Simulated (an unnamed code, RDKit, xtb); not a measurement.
**C5H9NS: which of the isomers drawn lies lowest?**

Which of a sample of isomers of C5H9NS is the most stable in the gas at 298.15 K, and what are its properties? The sample is small against all isomers, and the most stable one of this formula need not be in it.

The funnel: GFN2-xTB relaxations, single points with a density functional, relaxations at PBE0-D3(BJ)/def2-SVP, harmonic vibrations (at GFN2-xTB), and a last energy at a higher level. All values are calculated.

1 further run of the same task is left out (set aside as unsound or not needed).

### 1 Possible bonding patterns

Isomers were taken from a list of plausible structures; this is a sample, not all of them. That gives 14 candidates.

| label | SMILES | spin |
| --- | --- | --- |
| c199 | C[C@H](S)C#CCN | singlet |
| c205 | CC1(C)CNC1=S | singlet |
| c247 | C[C@H](S)CCC#N | singlet |
| c374 | CCC[C@H](S)C#N | singlet |
| c452 | CS[C@@H]1CC=NC1 | singlet |
| c487 | C=C(C)CC(N)=S | singlet |
| c602 | C1=NCCSCC1 | singlet |
| c612 | CCSCCC#N | singlet |
| c655 | S[C@@H]1C=NCCC1 | singlet |
| c814 | C=C/N=C(/C)CS | singlet |
| c895 | N[C@]12C[C@](S)(C1)C2 | singlet |
| c919 | C=CCCC(N)=S | singlet |
| c922 | CC(=S)N1CCC1 | singlet |
| c995 | S=C1CCCCN1 | singlet |

Candidates are built by distance geometry, with a force field where one applies, in up to four conformers (letters a to d).

### 2 First filter: tight binding

All 37 starts are relaxed the same way. One of them, c452a (taken from a list of plausible isomers, embedded by distance geometry and MMFF94), in full:

start.xyz reads:

```xyz
16
c452a
C     -3.469946    -1.314788     1.269458
C     -0.721286    -1.128940     1.438041
C      0.596821    -1.095166     2.244361
C      1.379334    -0.285814     1.304679
C     -0.658702     0.187187     0.657731
N      0.819336     0.414108     0.426522
S     -2.198106    -1.307722     2.531111
H     -4.467708    -1.443279     1.722628
H     -3.329938    -2.071009     0.527323
H     -3.523674    -0.312921     0.806688
H     -0.654337    -1.954424     0.774535
H      0.517937    -0.519063     3.196043
H      0.962263    -2.073861     2.389606
H      2.473535    -0.303523     1.426488
H     -1.043539     1.035699     1.225853
H     -1.156387     0.123788    -0.249443
```

Command:

```console
$ xtb start.xyz --gfn 2 --opt
```

The program printed (excerpt; [...] marks lines left out):

```text
* xtb version 6.7.1
[...]
          :  # basis functions                  43          :
[...]
          :  # electrons                        40          :
[...]
          :  Hamiltonian                  GFN2-xTB          :
[...]
          :  net charge                          0          :
          :  unpaired electrons                  0          :
[...]
   *** convergence criteria satisfied after 12 iterations ***
[...]
   *** GEOMETRY OPTIMIZATION CONVERGED AFTER 19 ITERATIONS ***
[...]
   *** convergence criteria satisfied after 3 iterations ***
[...]
         ::                     SUMMARY                     ::
         :::::::::::::::::::::::::::::::::::::::::::::::::::::
         :: total energy             -21.440179230740 Eh    ::
         :: gradient norm              0.000522675035 Eh/a0 ::
         :: HOMO-LUMO gap              3.270601380926 eV    ::
         ::.................................................::
         :: SCC energy               -21.707424791251 Eh    ::
         :: -> isotropic ES            0.010896591645 Eh    ::
         :: -> anisotropic ES          0.002623863108 Eh    ::
         :: -> anisotropic XC          0.020306589273 Eh    ::
         :: -> dispersion             -0.011689683064 Eh    ::
         :: repulsion energy           0.267245560511 Eh    ::
         :: add. restraining           0.000000000000 Eh    ::
         :: total charge              -0.000000000000 e     ::
         :::::::::::::::::::::::::::::::::::::::::::::::::::::
[...]
        20        2.0000           -0.3586263              -9.7587 (HOMO)
        21                         -0.2384339              -6.4881 (LUMO)
[...]
     #   Z          covCN         q      C6AA      α(0)
     1   6          3.745    -0.048    21.500     6.614
     2   6          3.873     0.028    20.057     6.368
     3   6          3.856    -0.068    21.755     6.634
     4   6          2.965     0.074    26.341     8.418
     5   6          3.883     0.013    20.314     6.408
     6   7          1.837    -0.225    26.747     7.664
     7  16          1.990    -0.220   150.457    20.645
     8   1          0.925     0.061     2.186     2.312
     9   1          0.925     0.047     2.361     2.403
    10   1          0.925     0.047     2.352     2.398
    11   1          0.925     0.029     2.601     2.522
    12   1          0.924     0.065     2.143     2.289
    13   1          0.924     0.050     2.323     2.383
    14   1          0.926     0.046     2.372     2.409
[...]
     #   Z sym  total        # sym  WBO       # sym  WBO       # sym  WBO
 ---------------------------------------------------------------------------
     1   6      3.981 --     7      1.012    10      0.985     9      0.984
                             8      0.981
     2   6      3.978 --     3      1.000     7      0.977     5      0.976
                            11      0.974
     3   6      3.997 --     4      1.009     2      1.000    13      0.959
                            12      0.952
     4   6      3.972 --     6      1.915     3      1.009    14      0.961
     5   6      3.988 --     6      1.031     2      0.976    16      0.962
                            15      0.957
     6   7      3.075 --     4      1.915     5      1.031
     7  16      2.084 --     1      1.012     2      0.977
     8   1      0.996 --     1      0.981
     9   1      0.998 --     1      0.984
[...]
molecular dipole:
                 x           y           z       tot (Debye)
 q only:       -0.065      -0.350      -0.275
   full:       -0.189      -0.731      -0.466       2.254
molecular quadrupole (traceless):
[...]
          | TOTAL ENERGY              -21.440179230740 Eh   |
          | GRADIENT NORM               0.000522675035 Eh/α |
          | HOMO-LUMO GAP               3.270601380926 eV   |
           -------------------------------------------------
[...]
```

### 3 Distinct minima at GFN2-xTB

37 of the 37 relaxations converged; 1 ended on a minimum already found. 36 distinct structures remain, the lowest 22 here:

| label | start | SMILES after | spin | energy (kcal/mol) |
| --- | --- | --- | --- | --- |
| c995a | drawn | S=C1CCCCN1 | singlet | 0.0 |
| c995b | drawn | S=C1CCCCN1 | singlet | 1.9 |
| c922a | drawn | CC(=S)N1CCC1 | singlet | 13.9 |
| c205a | drawn | CC1(C)CNC1=S | singlet | 17.3 |
| c655a | drawn | S[C@@H]1C=NCCC1 | singlet | 17.9 |
| c655b | drawn | S[C@@H]1C=NCCC1 | singlet | 18.0 |
| c452a | drawn | CS[C@@H]1CC=NC1 | singlet | 23.0 |
| c452b | drawn | CS[C@@H]1CC=NC1 | singlet | 23.2 |
| c602a | drawn | C1=NCCSCC1 | singlet | 25.9 |
| c487a | drawn | C=C(C)CC(N)=S | singlet | 29.6 |
| c487b | drawn | C=C(C)CC(N)=S | singlet | 31.0 |
| c487c | drawn | C=C(C)CC(N)=S | singlet | 31.1 |
| c247a | drawn | C[C@H](S)CCC#N | singlet | 31.9 |
| c247c | drawn | C[C@H](S)CCC#N | singlet | 32.8 |
| c247b | drawn | C[C@H](S)CCC#N | singlet | 33.5 |
| c247d | drawn | C[C@H](S)CCC#N | singlet | 33.9 |
| c919c | drawn | C=CCCC(N)=S | singlet | 34.5 |
| c374a | drawn | CCC[C@H](S)C#N | singlet | 34.9 |
| c919a | drawn | C=CCCC(N)=S | singlet | 35.2 |
| c374c | drawn | CCC[C@H](S)C#N | singlet | 35.4 |
| c919b | drawn | C=CCCC(N)=S | singlet | 35.5 |
| c919d | drawn | C=CCCC(N)=S | singlet | 36.0 |

### 4 Single points on the low minima

A choice of the minima (the low ones first, few conformers of a pattern, up to a cap) and the lowest that fell apart get a single point at r2SCAN-D4/def2-SVP on the tight-binding geometry, and one at HF/STO-3G for comparison. The lowest singlets are also tried as triplets at the same geometry (label ending in t). The first, c995a:

input.yaml reads:

```yaml
crystal:
  periodic: [false, false, false]
  atoms:
    - {symbol: C, position_ang: [-2.417473, -0.677884, 1.188396]}
    - {symbol: C, position_ang: [-1.707488, -1.946825, 1.551314]}
    - {symbol: C, position_ang: [-0.212873, -1.895653, 1.253380]}
    - {symbol: C, position_ang: [0.363505, -0.605687, 1.824882]}
    - {symbol: C, position_ang: [-0.269520, 0.578737, 1.105276]}
    - {symbol: "N", position_ang: [-1.709512, 0.449165, 1.072144]}
    - {symbol: S, position_ang: [-4.050760, -0.642042, 0.991123]}
    - {symbol: H, position_ang: [-1.866859, -2.112959, 2.621990]}
    - {symbol: H, position_ang: [-2.189569, -2.774382, 1.028559]}
    - {symbol: H, position_ang: [-0.048799, -1.922429, 0.174087]}
    - {symbol: H, position_ang: [0.280699, -2.763871, 1.691261]}
    - {symbol: H, position_ang: [1.445478, -0.568795, 1.697408]}
    - {symbol: H, position_ang: [0.141326, -0.549124, 2.892086]}
    - {symbol: H, position_ang: [0.114527, 0.634827, 0.076875]}
    - {symbol: H, position_ang: [-0.018490, 1.516807, 1.609808]}
    - {symbol: H, position_ang: [-2.241241, 1.268662, 0.810297]}
basis:
  gaussian:
    orbitals: def2-SVP
scf:
  lower_state_search: "off"
hamiltonian:
  xc: {name: r2SCAN}
  dispersion: d4
```

Command:

```console
$ dft run input.yaml --threads 4 --pin off --max-ram 7830MiB --events-out events.jsonl --progress --plain --runs-dir runs
```

The program printed (excerpt; [...] marks lines left out):

```text
Warning: RAYON_NUM_THREADS=4 ignored (pool sized by the plan → 4); use --threads N
Functional definition: r2SCAN
  name "r2SCAN"
[...]
1689 factors; their error is unknown
[...]
mean field -17644.43747908 eV, -648.4211175270 hartree, gradient 7.0e-6 eV, S^2 0.000000; 0 other end points of the search recorded, 0 dependent functions left out
reference -17644.43748970 eV, -648.4211179171 hartree; 31, 31 occupied and 116, 116 virtual orbitals, 1689 factors
Total energy: -17644.54972996 eV, -648.4252426706 hartree
Checks for a lower state left out: stability, starts, cluster_reference, orbital_swaps, neighbouring_geometries, increment
```

Run time: 1.9 s. Hardware: 4 threads of Arm Neoverse V2, shared host; peak memory 0.21 GiB.

Relative energies in kcal/mol, each column from its lowest structure that stays in one piece:

| label | SMILES | spin | GFN2-xTB | HF/STO-3G | r2SCAN-D4/def2-SVP |
| --- | --- | --- | --- | --- | --- |
| c995a | S=C1CCCCN1 | singlet | 0.0 | 1.3 | 0.0 |
| c995b | S=C1CCCCN1 | singlet | 1.9 | 2.3 | 2.5 |
| c487a | C=C(C)CC(N)=S | singlet | 29.6 | 48.5 | 16.7 |
| c205a | CC1(C)CNC1=S | singlet | 17.3 | 21.2 | 17.7 |
| c655a | S[C@@H]1C=NCCC1 | singlet | 17.9 | 4.0 | 22.7 |
| c655b | S[C@@H]1C=NCCC1 | singlet | 18.0 | 3.9 | 23.6 |
| c922a | CC(=S)N1CCC1 | singlet | 13.9 | 25.4 | 25.1 |
| c452b | CS[C@@H]1CC=NC1 | singlet | 23.2 | 0.1 | 27.9 |
| c452a | CS[C@@H]1CC=NC1 | singlet | 23.0 | 0.0 | 28.1 |
| c602a | C1=NCCSCC1 | singlet | 25.9 | 8.6 | 31.2 |
| c995at | S=C1CCCCN1 | triplet | – | – | 75.3 |
| c487at | C=C(C)CC(N)=S | triplet | – | – | 89.6 |

### 5 Relaxing the best candidates

3 candidates are relaxed at PBE0-D3(BJ)/def2-SVP (chosen among the lowest in one piece, one conformer a pattern). The first, c995a:

input.yaml reads:

```yaml
crystal:
  periodic: [false, false, false]
  atoms:
    - symbol: C
      position_ang: [-2.417473, -0.677884, 1.188396]
    - symbol: C
      position_ang: [-1.707488, -1.946825, 1.551314]
    - symbol: C
      position_ang: [-0.212873, -1.895653, 1.253380]
    - symbol: C
      position_ang: [0.363505, -0.605687, 1.824882]
    - symbol: C
      position_ang: [-0.269520, 0.578737, 1.105276]
    - symbol: "N"
      position_ang: [-1.709512, 0.449165, 1.072144]
    - symbol: S
      position_ang: [-4.050760, -0.642042, 0.991123]
    - symbol: H
      position_ang: [-1.866859, -2.112959, 2.621990]
    - symbol: H
      position_ang: [-2.189569, -2.774382, 1.028559]
    - symbol: H
      position_ang: [-0.048799, -1.922429, 0.174087]
    - symbol: H
      position_ang: [0.280699, -2.763871, 1.691261]
    - symbol: H
      position_ang: [1.445478, -0.568795, 1.697408]
    - symbol: H
      position_ang: [0.141326, -0.549124, 2.892086]
    - symbol: H
      position_ang: [0.114527, 0.634827, 0.076875]
    - symbol: H
      position_ang: [-0.018490, 1.516807, 1.609808]
    - symbol: H
      position_ang: [-2.241241, 1.268662, 0.810297]
basis:
  gaussian: {orbitals: def2-SVP}
hamiltonian: {xc: pbe0, dispersion: d3bj}
scf: {lower_state_search: "off"}
relax: {f_tol: 0.006}
```

Command:

```console
$ dft run input.yaml --threads 4 --pin off --max-ram 7830MiB --events-out events.jsonl --progress --plain --runs-dir runs
```

The program printed (excerpt; [...] marks lines left out):

```text
Warning: RAYON_NUM_THREADS=4 ignored (pool sized by the plan → 4); use --threads N
[...]
Functional definition: PBE0
  name "PBE0"
[...]
1670 factors; integrals over basis functions are off by at most 3.4e-4 eV
[...]
mean field -17637.50827613 eV, -648.1664740152 hartree, gradient 1.1e-6 eV, S^2 0.000000; 0 other end points of the search recorded, 0 dependent functions left out
[...]
reference -17637.50830399 eV, -648.1664750390 hartree; 31, 31 occupied and 116, 116 virtual orbitals, 1670 factors
relax step   1: F+E_penalty+E_count = -17637.89192094 eV  Δ(F+E_penalty+E_count) = +0.000e0 eV  max|allowed force component| = 6.677e-1 eV/Å  Δτ_max = 0.0000 Å  (16 SCF iters, accepted)
[...]
relax step   6: F+E_penalty+E_count = -17637.93479622 eV  Δ(F+E_penalty+E_count) = -2.008e-5 eV  max|allowed force component| = 9.322e-3 eV/Å  Δτ_max = 0.0113 Å  (15 SCF iters, accepted)
[...]
Atom 7 at    -1.887189    -2.095102     2.621290 Å, force    -0.000927     0.002308    -0.001430 eV/Å
Atom 8 at    -2.208398    -2.773434     1.034780 Å, force     0.001220    -0.001068     0.000623 eV/Å
Atom 9 at    -0.026321    -1.963568     0.178840 Å, force    -0.000838     0.001022     0.000325 eV/Å
Atom 10 at     0.278853    -2.776495     1.718139 Å, force    -0.000119    -0.000051    -0.000365 eV/Å
Atom 11 at     1.466592    -0.559862     1.655645 Å, force    -0.000465    -0.000253    -0.000978 eV/Å
Atom 12 at     0.199302    -0.547423     2.894079 Å, force     0.001590    -0.000414    -0.000258 eV/Å
Atom 13 at     0.119838     0.666780     0.085410 Å, force     0.000468    -0.000141     0.000584 eV/Å
Atom 14 at    -0.016807     1.518329     1.633308 Å, force    -0.000863    -0.000202     0.001134 eV/Å
Atom 15 at    -2.257613     1.270533     0.827810 Å, force    -0.001304     0.000654    -0.002849 eV/Å
Dipole moment:     1.015855     0.186141     0.089556 e Å
Checks for a lower state left out: stability, starts, cluster_reference, orbital_swaps, neighbouring_geometries, increment
```

Run time: 15 s. Hardware: 4 threads of Arm Neoverse V2, shared host; peak memory 0.4 GiB.

Energy change by step (eV): 0.0000, -0.0382, -0.0423, -0.0426, -0.0429, -0.0429, -0.0429.

After the run. Bond lengths: C1–C2 1.511 Å, C2–C3 1.523 Å, C3–C4 1.520 Å, C4–C5 1.517 Å, C1–N6 1.344 Å, C5–N6 1.450 Å, C1–S7 1.655 Å, C2–H8 1.105 Å, C2–H9 1.098 Å, C3–H10 1.104 Å, C3–H11 1.101 Å, C4–H12 1.100 Å, C4–H13 1.104 Å, C5–H14 1.107 Å, C5–H15 1.102 Å, N6–H16 1.016 Å. Some angles: C1–C2–C3 114.5°, C2–C1–N6 116.8°, C2–C1–S7 121.6°, N6–C1–S7 121.5°, C2–C3–C4 109.7°, C3–C4–C5 109.8°, C4–C5–N6 111.6°, C1–N6–C5 127.8°, C1–C2–H8 106.1°, C1–C2–H9 107.5°.

### 6 The relaxed candidates

| label | spin | r2SCAN-D4/def2-SVP (kcal/mol) | PBE0-D3(BJ)/def2-SVP, relaxed (kcal/mol) | time |
| --- | --- | --- | --- | --- |
| c995a | singlet | 0.0 | 0.0 | 15 s |
| c205a | singlet | 17.7 | 18.0 | 15 s |
| c487a | singlet | 16.7 | 18.4 | 34 s |

c995a: Bond lengths: C1–C2 1.511 Å, C2–C3 1.523 Å, C3–C4 1.520 Å, C4–C5 1.517 Å, C1–N6 1.344 Å, C5–N6 1.450 Å, C1–S7 1.655 Å, C2–H8 1.105 Å, C2–H9 1.098 Å, C3–H10 1.104 Å, C3–H11 1.101 Å, C4–H12 1.100 Å, C4–H13 1.104 Å, C5–H14 1.107 Å, C5–H15 1.102 Å, N6–H16 1.016 Å. Some angles: C1–C2–C3 114.5°, C2–C1–N6 116.8°, C2–C1–S7 121.6°, N6–C1–S7 121.5°, C2–C3–C4 109.7°, C3–C4–C5 109.8°, C4–C5–N6 111.6°, C1–N6–C5 127.8°, C1–C2–H8 106.1°, C1–C2–H9 107.5°.

c205a: Bond lengths: C1–C2 1.518 Å, C2–C3 1.518 Å, C2–C4 1.560 Å, C2–C5 1.539 Å, C4–N6 1.453 Å, C5–N6 1.346 Å, C5–S7 1.628 Å, C1–H8 1.101 Å, C1–H9 1.100 Å, C1–H10 1.100 Å, C3–H11 1.100 Å, C3–H12 1.100 Å, C3–H13 1.101 Å, C4–H14 1.102 Å, C4–H15 1.102 Å, N6–H16 1.015 Å. Some angles: C1–C2–C3 112.6°, C1–C2–C4 115.4°, C1–C2–C5 112.7°, C3–C2–C4 115.4°, C3–C2–C5 112.8°, C4–C2–C5 85.1°, C2–C4–N6 86.7°, C2–C5–N6 91.4°, C2–C5–S7 134.5°, N6–C5–S7 134.1°.

c487a: Bond lengths: C1–C2 1.340 Å, C2–C3 1.498 Å, C2–C4 1.506 Å, C4–C5 1.520 Å, C5–N6 1.340 Å, C5–S7 1.648 Å, C1–H8 1.094 Å, C1–H9 1.094 Å, C3–H10 1.103 Å, C3–H11 1.099 Å, C3–H12 1.103 Å, C4–H13 1.099 Å, C4–H14 1.103 Å, N6–H15 1.015 Å, N6–H16 1.012 Å. Some angles: C1–C2–C3 122.9°, C1–C2–C4 121.5°, C3–C2–C4 115.6°, C2–C4–C5 113.2°, C4–C5–N6 114.1°, C4–C5–S7 122.5°, N6–C5–S7 123.3°, C2–C1–H8 121.4°, C2–C1–H9 121.4°, C2–C3–H10 110.3°.

### 7 Are they minima? Harmonic frequencies

The lowest few in one piece go on as finalists. In this search the thermal terms come from GFN2-xTB at its own nearest minimum. The first, c995a:

start.xyz reads:

```xyz
16
c995a
C     -2.445263    -0.673792     1.173181
C     -1.707070    -1.938995     1.542770
C     -0.210253    -1.900524     1.265773
C      0.377534    -0.607030     1.806593
C     -0.270624     0.578409     1.117770
N     -1.714632     0.450355     1.081246
S     -4.084996    -0.659633     0.952253
H     -1.887189    -2.095102     2.621290
H     -2.208398    -2.773434     1.034780
H     -0.026321    -1.963568     0.178840
H      0.278853    -2.776495     1.718139
H      1.466592    -0.559862     1.655645
H      0.199302    -0.547423     2.894079
H      0.119838     0.666780     0.085410
H     -0.016807     1.518329     1.633308
H     -2.257613     1.270533     0.827810
```

Command:

```console
$ xtb start.xyz --gfn 2 --ohess tight
```

The program printed (excerpt; [...] marks lines left out):

```text
* xtb version 6.7.1
[...]
          :  # basis functions                  43          :
[...]
          :  # electrons                        40          :
[...]
          :  Hamiltonian                  GFN2-xTB          :
[...]
          :  net charge                          0          :
          :  unpaired electrons                  0          :
[...]
   *** convergence criteria satisfied after 11 iterations ***
[...]
   *** GEOMETRY OPTIMIZATION CONVERGED AFTER 7 ITERATIONS ***
[...]
   *** convergence criteria satisfied after 3 iterations ***
[...]
         ::                     SUMMARY                     ::
         :::::::::::::::::::::::::::::::::::::::::::::::::::::
         :: total energy             -21.476808261498 Eh    ::
         :: gradient norm              0.000284350233 Eh/a0 ::
         :: HOMO-LUMO gap              2.318312910686 eV    ::
         ::.................................................::
         :: SCC energy               -21.747101778636 Eh    ::
         :: -> isotropic ES            0.019484305090 Eh    ::
         :: -> anisotropic ES          0.001403522924 Eh    ::
         :: -> anisotropic XC          0.012473235424 Eh    ::
         :: -> dispersion             -0.011838633073 Eh    ::
         :: repulsion energy           0.270293517138 Eh    ::
         :: add. restraining           0.000000000000 Eh    ::
         :: total charge               0.000000000000 e     ::
         :::::::::::::::::::::::::::::::::::::::::::::::::::::
[...]
        20        2.0000           -0.3355123              -9.1298 (HOMO)
        21                         -0.2503160              -6.8114 (LUMO)
[...]
molecular dipole:
                 x           y           z       tot (Debye)
 q only:        2.084       0.300       0.187
   full:        2.296       0.399       0.176       5.941
molecular quadrupole (traceless):
[...]
          | TOTAL ENERGY              -21.476808261499 Eh   |
          | TOTAL ENTHALPY            -21.334324497339 Eh   |
          | TOTAL FREE ENERGY         -21.373506640388 Eh   |
          | GRADIENT NORM               0.000284446121 Eh/α |
[...]
```

### 8 Thermal terms of the finalists

As xtb prints them, at 298.15 K, with its own treatment of low modes:

| label | SMILES | spin | lowest mode (cm⁻¹) | zero-point (kcal/mol) | G − E (kcal/mol) |
| --- | --- | --- | --- | --- | --- |
| c995a | S=C1CCCCN1 | singlet | 82 | 84.5 | 64.8 |
| c205a | CC1(C)CNC1=S | singlet | 104 | 82.6 | 62.3 |
| c487a | C=C(C)CC(N)=S | singlet | 22 | 81.3 | 60.1 |

(Part 1 of 2 ends here.)
